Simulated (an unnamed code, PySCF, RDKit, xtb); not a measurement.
**Which structure has the formula ZnNH3?**

Only the formula ZnNH3 is given. Aim: find the structure of lowest free energy at 200 K, then its properties.

Plan: many cheap relaxations first (GFN2-xTB), then density-functional screening, relaxation at B3LYP/6-31G*, vibrations and a final energy. The numbers are computed, not measured.

6 further runs of the same task are left out: 6 set aside as unsound or not needed.

## Step 1: Candidates

A program enumerates the bonding patterns with one Lewis structure each (two rings at most, one unusual centre or charged pair), with their diastereomers. O–O, O–halogen and N–halogen bonds and N–N–N chains are not drawn. That gives 1 candidate.

```tsv
label	SMILES	spin
c460	[NH2][ZnH]	singlet
```

Candidates are built by distance geometry, with a force field where one applies, in up to four conformers (letters a to d). 16 starts with atoms placed at random are added, to find patterns that the rules miss.

## Step 2: Search with GFN2-xTB

All 17 starts are relaxed the same way. One of them, c307 (atoms placed at random), in full:

Contents of start.xyz:

```xyz
5
c307
N     -0.569690    -0.503840    -0.961400
Zn    -0.005230     0.031670     1.275330
H     -0.384490    -1.410000     0.848600
H      1.239530     0.233770     0.005370
H     -0.917480     0.738480    -0.745690
```

Command:

```
$ xtb start.xyz --gfn 2 --opt
```

Log (excerpt; [...] marks lines left out):

```text
* xtb version 6.7.1
[...]
          :  # basis functions                  11          :
[...]
          :  # electrons                        10          :
[...]
          :  Hamiltonian                  GFN2-xTB          :
[...]
          :  net charge                          0          :
          :  unpaired electrons                  0          :
[...]
   *** convergence criteria satisfied after 19 iterations ***
[...]
   *** GEOMETRY OPTIMIZATION CONVERGED AFTER 23 ITERATIONS ***
[...]
   *** convergence criteria satisfied after 3 iterations ***
[...]
         ::                     SUMMARY                     ::
         :::::::::::::::::::::::::::::::::::::::::::::::::::::
         :: total energy              -4.969546646338 Eh    ::
         :: gradient norm              0.000723219257 Eh/a0 ::
         :: HOMO-LUMO gap              4.936205697190 eV    ::
         ::.................................................::
         :: SCC energy                -5.018060165768 Eh    ::
         :: -> isotropic ES            0.055329640588 Eh    ::
         :: -> anisotropic ES          0.003789852221 Eh    ::
         :: -> anisotropic XC          0.003986964528 Eh    ::
         :: -> dispersion             -0.001322568450 Eh    ::
         :: repulsion energy           0.048513519430 Eh    ::
         :: add. restraining           0.000000000000 Eh    ::
         :: total charge               0.000000000000 e     ::
         :::::::::::::::::::::::::::::::::::::::::::::::::::::
[...]
         5        2.0000           -0.3496773              -9.5152 (HOMO)
         6                         -0.1682751              -4.5790 (LUMO)
[...]
     #   Z          covCN         q      C6AA      α(0)
     1   7          2.508    -0.457    32.054     8.408
     2  30          1.678     0.245   122.287    21.602
     3   1          0.891    -0.072     4.688     3.389
     4   1          0.860     0.142     1.459     1.892
     5   1          0.860     0.142     1.459     1.892
[...]
     #   Z sym  total        # sym  WBO       # sym  WBO       # sym  WBO
 ---------------------------------------------------------------------------
     1   7      3.102 --     2      1.007     4      0.955     5      0.955
                             3      0.185
     2  30      1.850 --     1      1.007     3      0.802
     3   1      0.995 --     2      0.802     1      0.185
     4   1      0.980 --     1      0.955
     5   1      0.980 --     1      0.955
 ---------------------------------------------------------------------------
[...]
molecular dipole:
                 x           y           z       tot (Debye)
 q only:       -0.012       0.071       0.151
   full:        0.051       0.428       0.052       1.104
molecular quadrupole (traceless):
[...]
          | TOTAL ENERGY               -4.969546646338 Eh   |
          | GRADIENT NORM               0.000723219257 Eh/α |
          | HOMO-LUMO GAP               4.936205697190 eV   |
           -------------------------------------------------
[...]
```

## Step 3: The minima found

17 of the 17 relaxations converged; 13 ended on a minimum already found. 4 distinct structures remain:

```tsv
label	start	SMILES after	spin	energy (kcal/mol)	note
c191	random and drawn	[NH2][ZnH]	singlet	0.0	
c643	random	[NH2][H][Zn] ‡	singlet	6.5	
c418	random	[H][H].[NH][Zn] ‡	singlet	69.2	fell apart
c052	random	[H][H].[N][ZnH] ‡	singlet	135.4	fell apart
```

‡ marks the bonded skeleton alone, with all bonds drawn single: no Lewis structure was assigned that passes a check against the bond lengths.

## Step 4: Second filter: single points

A choice of the minima (the low ones first, few conformers of a pattern, up to a cap) and the lowest that fell apart get a single point at r2SCAN-D4/def2-SVP on the tight-binding geometry, and one at HF/STO-3G for comparison. The lowest singlets are also tried as triplets at the same geometry (label ending in t). The first, c191:

Contents of input.yaml:

```yaml
basis:
  gaussian:
    orbitals: def2-SVP
crystal:
  periodic: [false, false, false]
  atoms:
    - {symbol: N, position_ang: [-0.887178, -0.764152, 0.118651]}
    - {symbol: Zn, position_ang: [-1.125735, 0.350605, -1.277495]}
    - {symbol: H, position_ang: [-1.059461, 1.324428, -2.392481]}
    - {symbol: H, position_ang: [-0.776461, -1.763470, 0.052127]}
    - {symbol: H, position_ang: [-1.169595, -0.577332, 1.067358]}
hamiltonian:
  xc: r2scan
  dispersion: d4
scf:
  lower_state_search: "off"
```

Command:

```
$ dft run input.yaml --threads 1 --pin off --max-ram 2610MiB --events-out events.jsonl --progress --plain --runs-dir runs
```

Log (excerpt; [...] marks lines left out):

```text
Warning: RAYON_NUM_THREADS=1 ignored (pool sized by the plan → 1); use --threads N
Functional definition: r2SCAN
  name "r2SCAN"
[...]
704 factors; their error is unknown
[...]
mean field -49948.83889090 eV, -1835.5859727016 hartree, gradient 2.5e-6 eV, S^2 0.000000; 0 other end points of the search recorded, 0 dependent functions left out
reference -49948.83890380 eV, -1835.5859731756 hartree; 20, 20 occupied and 40, 40 virtual orbitals, 704 factors
Total energy: -49948.85072663 eV, -1835.5864076566 hartree
Checks for a lower state left out: stability, starts, cluster_reference, orbital_swaps, neighbouring_geometries, increment
```

It took 2.2 s on 1 thread of Arm Neoverse N1, shared host.

Relative energies in kcal/mol, each column from its lowest structure that stays in one piece:

```tsv
label	SMILES	spin	GFN2-xTB	HF/STO-3G	r2SCAN-D4/def2-SVP
c191	[NH2][ZnH]	singlet	0.0	0.0	0.0
c643	[NH2][H][Zn] ‡	singlet	6.5	43.1	10.8
c418	[H][H].[NH][Zn] ‡	singlet	69.2	1.9	96.2
c643t	[NH2][H][Zn] ‡	triplet	–	–	107.2
c191t	[NH2][ZnH]	triplet	–	–	111.7
```

‡ marks the bonded skeleton alone, with all bonds drawn single: no Lewis structure was assigned that passes a check against the bond lengths.

## Step 5: Relaxing the best candidates

3 candidates are relaxed at B3LYP/6-31G* (chosen among the lowest in one piece, with other spins of them). The first, c191:

Changes to input.yaml since step 4:

```diff
@@ -1,4 +1 @@
-basis:
-  gaussian:
-    orbitals: def2-SVP
 crystal:
@@ -11,6 +8,10 @@
     - {symbol: H, position_ang: [-1.169595, -0.577332, 1.067358]}
+basis:
+  gaussian:
+    orbitals: 6-31G_st_-spherical.json
 hamiltonian:
-  xc: r2scan
-  dispersion: d4
+  xc: {name: B3LYP}
 scf:
-  lower_state_search: "off"
+  lower_state_search: off
+relax:
+  f_tol: 0.003
```

The basis set 6-31G* is read from a file made from the Basis Set Exchange's data (not shown).

Command:

```
$ dft run input.yaml --threads 1 --pin off --max-ram 2610MiB --events-out events.jsonl --progress --plain --runs-dir runs
```

Log (excerpt; [...] marks lines left out):

```text
Warning: RAYON_NUM_THREADS=1 ignored (pool sized by the plan → 1); use --threads N
[...]
Functional definition: B3LYP
  name "B3LYP"
[...]
606 factors; integrals over basis functions are off by at most 4.6e-4 eV
[...]
mean field -49950.60521890 eV, -1835.6508840582 hartree, gradient 4.4e-6 eV, S^2 0.000000; 0 other end points of the search recorded, 0 dependent functions left out
[...]
reference -49950.60542960 eV, -1835.6508918012 hartree; 20, 20 occupied and 34, 34 virtual orbitals, 606 factors
relax step   1: F+E_penalty+E_count = -49950.60521890 eV  Δ(F+E_penalty+E_count) = +0.000e0 eV  max|allowed force component| = 7.122e-1 eV/Å  Δτ_max = 0.0000 Å  (14 SCF iters, accepted)
[...]
relax step   5: F+E_penalty+E_count = -49950.63589013 eV  Δ(F+E_penalty+E_count) = -5.569e-6 eV  max|allowed force component| = 6.294e-3 eV/Å  Δτ_max = 0.0052 Å  (14 SCF iters, accepted)
[...]
relax step   6: F+E_penalty+E_count = -49950.63589678 eV  Δ(F+E_penalty+E_count) = -6.642e-6 eV  max|allowed force component| = 6.691e-4 eV/Å  Δτ_max = 0.0017 Å  (13 SCF iters, accepted)
Total energy: -49950.63610693 eV, -1835.6520191726 hartree
Atom 0 at    -0.854771    -0.769166     0.136522 Å, force     0.000404     0.000316    -0.000201 eV/Å
Atom 1 at    -1.062717     0.346314    -1.248614 Å, force     0.000593    -0.000054    -0.000602 eV/Å
Atom 2 at    -1.102688     1.327190    -2.411770 Å, force    -0.000391     0.000259    -0.000097 eV/Å
Atom 3 at    -0.797682    -1.774993     0.026286 Å, force    -0.000306    -0.000103     0.000230 eV/Å
Atom 4 at    -1.200572    -0.559265     1.065737 Å, force    -0.000299    -0.000420     0.000669 eV/Å
Dipole moment:    -0.119872    -0.161404     0.142481 e Å
Checks for a lower state left out: stability, starts, cluster_reference, orbital_swaps, neighbouring_geometries, increment
```

Wall time 14 s (1 thread of Arm Neoverse N1, shared host).

Energy change by step (eV): 0.0000, -0.0236, -0.0304, -0.0307, -0.0307, -0.0307.

After the run. Bond lengths: N1–Zn2 1.791 Å, Zn2–H3 1.522 Å, N1–H4 1.013 Å, N1–H5 1.013 Å. Angles: N1–Zn2–H3 174.7°, Zn2–N1–H4 122.7°, Zn2–N1–H5 122.7°, H4–N1–H5 108.9°.

## Step 6: Ranking at B3LYP/6-31G*

```tsv
label	spin	r2SCAN-D4/def2-SVP (kcal/mol)	B3LYP/6-31G*, relaxed (kcal/mol)	time	note
c191	singlet	0.0	0.0	14 s	
c643	singlet	10.8	8.9	13 s	fell apart ([NH3].[Zn] ‡)
c643t	triplet	107.2	67.0	4.6 min	rearranged to [NH3][Zn] ‡
```

‡ marks the bonded skeleton alone, with all bonds drawn single: no Lewis structure was assigned that passes a check against the bond lengths.

c191: Bond lengths: N1–Zn2 1.791 Å, Zn2–H3 1.522 Å, N1–H4 1.013 Å, N1–H5 1.013 Å. Angles: N1–Zn2–H3 174.7°, Zn2–N1–H4 122.7°, Zn2–N1–H5 122.7°, H4–N1–H5 108.9°.

c643: Bond lengths: N1–H3 1.020 Å, N1–H4 1.021 Å, N1–H5 1.020 Å. Angles: H3–N1–H4 105.9°, H3–N1–H5 106.0°, H4–N1–H5 105.9°.

c643t: Bond lengths: N1–Zn2 2.053 Å, N1–H3 1.020 Å, N1–H4 1.019 Å, N1–H5 1.020 Å. Angles: Zn2–N1–H3 109.6°, Zn2–N1–H4 114.5°, Zn2–N1–H5 109.6°, H3–N1–H4 108.2°, H3–N1–H5 106.4°, H4–N1–H5 108.2°.

## Step 7: Vibrations and thermal terms

The lowest few in one piece go on as finalists (c643 drops out). Harmonic vibrations at B3LYP/6-31G* test each finalist and give the zero-point energy and the thermal terms. The first, c191:

Contents of input.yaml:

```yaml
crystal:
  periodic: [false, false, false]
  atoms:
    - {symbol: "N", position_ang: [-0.854771, -0.769166, 0.136522]}
    - {symbol: Zn, position_ang: [-1.062717, 0.346314, -1.248614]}
    - {symbol: H, position_ang: [-1.102688, 1.327190, -2.411770]}
    - {symbol: H, position_ang: [-0.797682, -1.774993, 0.026286]}
    - {symbol: H, position_ang: [-1.200572, -0.559265, 1.065737]}
basis:
  gaussian:
    orbitals: 6-31G_st_-spherical.json
hamiltonian:
  xc: {name: B3LYP}
scf:
  lower_state_search: off
phonons: {}
```

The basis set 6-31G* is read from a file made from the Basis Set Exchange's data (not shown).

Command:

```
$ dft run input.yaml --threads 1 --pin off --max-ram 2610MiB --events-out events.jsonl --progress --plain --runs-dir runs
```

Log (excerpt; [...] marks lines left out):

```text
Warning: RAYON_NUM_THREADS=1 ignored (pool sized by the plan → 1); use --threads N
[... 2 set-up lines as earlier in the session ...]
[...]
606 factors; integrals over basis functions are off by at most 4.7e-4 eV
[...]
mean field -49950.63589677 eV, -1835.6520114493 hartree, gradient 5.5e-6 eV, S^2 0.000000; 0 other end points of the search recorded, 0 dependent functions left out
[...]
reference -49950.63610693 eV, -1835.6520191724 hartree; 20, 20 occupied and 34, 34 virtual orbitals, 606 factors
[...]
606 factors; integrals over basis functions are off by at most 4.7e-4 eV
mean field -49950.63587929 eV, -1835.6520108068 hartree, gradient 1.4e-6 eV, S^2 0.000000; 0 other end points of the search recorded, 0 dependent functions left out
[...]
reference -49950.63608942 eV, -1835.6520185291 hartree; 20, 20 occupied and 34, 34 virtual orbitals, 606 factors
[...]
reference -49950.63598563 eV, -1835.6520147147 hartree; 20, 20 occupied and 34, 34 virtual orbitals, 606 factors
Total energy: -49950.63610693 eV, -1835.6520191724 hartree
Atom 0 at    -0.854771    -0.769166     0.136522 Å, force     0.000401     0.000328    -0.000195 eV/Å
Atom 1 at    -1.062717     0.346314    -1.248614 Å, force     0.000592    -0.000060    -0.000591 eV/Å
Atom 2 at    -1.102688     1.327190    -2.411770 Å, force    -0.000391     0.000263    -0.000102 eV/Å
Atom 3 at    -0.797682    -1.774993     0.026286 Å, force    -0.000304    -0.000116     0.000224 eV/Å
Atom 4 at    -1.200572    -0.559265     1.065737 Å, force    -0.000299    -0.000415     0.000663 eV/Å
Dipole moment:    -0.119871    -0.161404     0.142481 e Å
Vibrations: 249.43 380.43 424.46 705.51 729.14 1613.92 1924.41 3554.49 3644.44 cm⁻¹, zero-point energy 0.819921 eV
Checks for a lower state left out: stability, starts, cluster_reference, orbital_swaps, neighbouring_geometries, increment
```

Run time: 65 s. Hardware: 1 thread of Arm Neoverse N1, shared host.

## Step 8: Zero-point energy and free-energy terms

At 200 K and 1 atm, ideal gas, rigid rotor and harmonic oscillator:

```tsv
label	SMILES	spin	point group	lowest mode (cm⁻¹)	zero-point (kcal/mol)	G − E (kcal/mol)
c191	[NH2][ZnH]	singlet	Cs	249	18.9	9.2
c643t	[NH3][Zn] ‡	triplet	Cs	386	23.3	13.0
```

‡ marks the bonded skeleton alone, with all bonds drawn single: no Lewis structure was assigned that passes a check against the bond lengths.

## Step 9: The final energy

Each finalist gets a single point at CCSD(T)/def2-TZVPP.

c191, CCSD(T)/def2-TZVPP:

Contents of input.yaml:

```yaml
crystal:
  periodic: [false, false, false]
  atoms:
    - symbol: N
      position_ang: [-0.854771, -0.769166, 0.136522]
    - symbol: Zn
      position_ang: [-1.062717, 0.346314, -1.248614]
    - symbol: H
      position_ang: [-1.102688, 1.327190, -2.411770]
    - symbol: H
      position_ang: [-0.797682, -1.774993, 0.026286]
    - symbol: H
      position_ang: [-1.200572, -0.559265, 1.065737]
basis:
  gaussian:
    orbitals: def2-TZVPP
correlation:
  method: ccsd_t
  frozen_orbitals: {H: 0, Zn: 5, "N": 1}
```

Command:

```
$ dft run input.yaml --threads 1 --pin off --max-ram 2610MiB --events-out events.jsonl --progress --plain --runs-dir runs
```

Log (excerpt; [...] marks lines left out):

```text
Warning: RAYON_NUM_THREADS=1 ignored (pool sized by the plan → 1); use --threads N
Functional definition: HF
  name "HF"
[...]
877 factors; integrals over basis functions are off by at most 8.4e-4 eV
[...]
mean field -49905.92060174 eV, -1834.0087546661 hartree, gradient 1.7e-6 eV, S^2 0.000000; 0 other end points of the search recorded, 0 dependent functions left out
6 core orbitals not correlated: weight in the atoms' cores, before any rotation towards them, 1.000 or more for the frozen orbitals, at most 0.000 for the correlated occupied ones
reference -49905.92060174 eV, -1834.0087546661 hartree; 14, 14 occupied and 117, 117 virtual orbitals, 877 factors
second order -29.21532458 eV of doubles, -0.00000000 eV of singles
cycle   1  -25.92160089 eV  change     3.3e0 eV  update   1.5e-1
[...]
cycle  12  -27.23053368 eV  change    1.4e-5 eV  update   6.6e-6
perturbative correction -0.72004986 eV, -0.0264613444 hartree
Total energy: -49933.87118528 eV, -1835.0359196657 hartree
```

It took 80 s on 1 thread of Arm Neoverse N1, shared host; peak memory 0.86 GiB.

## Step 10: c643t at CCSD(T)/def2-TZVPP

Contents of input.yaml:

```yaml
crystal:
  periodic: [false, false, false]
  atoms:
    - {symbol: N, position_ang: [-0.494206, -0.568041, -0.104482]}
    - {symbol: Zn, position_ang: [-1.558271, 0.156351, 1.495116]}
    - {symbol: H, position_ang: [-0.570128, 0.080946, -0.888327]}
    - {symbol: H, position_ang: [0.494862, -0.726937, 0.082545]}
    - {symbol: H, position_ang: [-0.904607, -1.448139, -0.418171]}
basis:
  gaussian:
    orbitals: def2-TZVPP
total_charge: 0
magnetization:
  spin_polarized: true
  initial_magnetization: 2
correlation:
  method: ccsd_t
  frozen_orbitals: {H: 0, Zn: 5, "N": 1}
scf:
  omitted_lower_state_checks: [cluster_reference]
```

Command:

```
$ dft run input.yaml --threads 1 --pin off --max-ram 2610MiB --events-out events.jsonl --progress --plain --runs-dir runs
```

Log (excerpt; [...] marks lines left out):

```text
Warning: RAYON_NUM_THREADS=1 ignored (pool sized by the plan → 1); use --threads N
[... 2 set-up lines as earlier in the session ...]
[...]
867 factors; integrals over basis functions are off by at most 1.1e-3 eV
[...]
mean field -49904.42494464 eV, -1833.9537902815 hartree, gradient 2.6e-6 eV, S^2 2.002983; 7 other end points of the search recorded, 0 dependent functions left out
6 core orbitals not correlated: weight in the atoms' cores, before any rotation towards them, 1.000 or more for the frozen orbitals, at most 0.000 for the correlated occupied ones
reference -49904.42494464 eV, -1833.9537902815 hartree; 15, 13 occupied and 116, 118 virtual orbitals, 867 factors
second order -27.95104294 eV of doubles, -0.00000000 eV of singles
cycle   1  -25.01055120 eV  change     2.9e0 eV  update   1.3e-1
[...]
cycle  16  -26.15977526 eV  change    4.3e-6 eV  update   2.9e-6
perturbative correction -0.62233100 eV, -0.0228702425 hartree
Total energy: -49931.20705091 eV, -1834.9380145332 hartree
Checks for a lower state left out: cluster_reference
```

It took 6.9 min on 1 thread of Arm Neoverse N1, shared host; peak memory 2.1 GiB.

## Step 11: The ranking

Energies in kcal/mol from c191; G adds the thermal terms to the CCSD(T)/def2-TZVPP energy.

```tsv
label	SMILES	spin	B3LYP/6-31G*	HF/def2-TZVPP	MP2/def2-TZVPP	CCSD(T)/def2-TZVPP	G	share at equilibrium	T1
c191	[NH2][ZnH]	singlet	0.0	0.0	0.0	0.0	0.0	100.0 %	0.015
c643t	[NH3][Zn] ‡	triplet	67.0	34.5	63.6	61.4	65.2	< 0.1 %	0.014
```

‡ marks the bonded skeleton alone, with all bonds drawn single: no Lewis structure was assigned that passes a check against the bond lengths.

Lowest found: c191, `[NH2][ZnH]`, a singlet of point group Cs. Bond lengths: N1–Zn2 1.791 Å, Zn2–H3 1.522 Å, N1–H4 1.013 Å, N1–H5 1.013 Å. Angles: N1–Zn2–H3 174.7°, Zn2–N1–H4 122.7°, Zn2–N1–H5 122.7°, H4–N1–H5 108.9°.

```xyz
5

N    -0.8548   -0.7692    0.1365
Zn   -1.0627    0.3463   -1.2486
H    -1.1027    1.3272   -2.4118
H    -0.7977   -1.7750    0.0263
H    -1.2006   -0.5593    1.0657
```

## Step 12: Density, orbitals and dipole (PBE0/def2-TZVPD)

Contents of input.yaml:

```yaml
crystal:
  periodic: [false, false, false]
  atoms:
    - {symbol: N, position_ang: [-0.854771, -0.769166, 0.136522]}
    - {symbol: Zn, position_ang: [-1.062717, 0.346314, -1.248614]}
    - {symbol: H, position_ang: [-1.102688, 1.327190, -2.411770]}
    - {symbol: H, position_ang: [-0.797682, -1.774993, 0.026286]}
    - {symbol: H, position_ang: [-1.200572, -0.559265, 1.065737]}
basis:
  gaussian:
    orbitals: def2-TZVPD
hamiltonian:
  xc: {name: PBE0}
output:
  forces: true
  orbitals: {seedname: orbitals}
```

Command:

```
$ dft run input.yaml --threads 1 --pin off --max-ram 2610MiB --events-out events.jsonl --progress --plain --runs-dir runs
```

Log (excerpt; [...] marks lines left out):

```text
Warning: RAYON_NUM_THREADS=1 ignored (pool sized by the plan → 1); use --threads N
Functional definition: PBE0
  name "PBE0"
[...]
869 factors; their error is unknown
[...]
mean field -49950.64941003 eV, -1835.6525080523 hartree, gradient 3.8e-5 eV, S^2 0.000000; 0 other end points of the search recorded, 0 dependent functions left out
[...]
reference -49950.64944852 eV, -1835.6525094667 hartree; 20, 20 occupied and 95, 95 virtual orbitals, 869 factors
Total energy: -49950.64944852 eV, -1835.6525094667 hartree
Atom 0 at    -0.854771    -0.769166     0.136522 Å, force    -0.022377    -0.508355     0.585913 eV/Å
Atom 1 at    -1.062717     0.346314    -1.248614 Å, force     0.031323     0.332960    -0.378314 eV/Å
Atom 2 at    -1.102688     1.327190    -2.411770 Å, force    -0.052865    -0.010907    -0.007264 eV/Å
Atom 3 at    -0.797682    -1.774993     0.026286 Å, force    -0.027427     0.242337     0.027065 eV/Å
Atom 4 at    -1.200572    -0.559265     1.065737 Å, force     0.071347    -0.056035    -0.227400 eV/Å
Dipole moment:    -0.111276    -0.102176     0.076540 e Å
```

Wall time 5.1 s (1 thread of Arm Neoverse N1, shared host).

(Continued in part 2 of 2.)
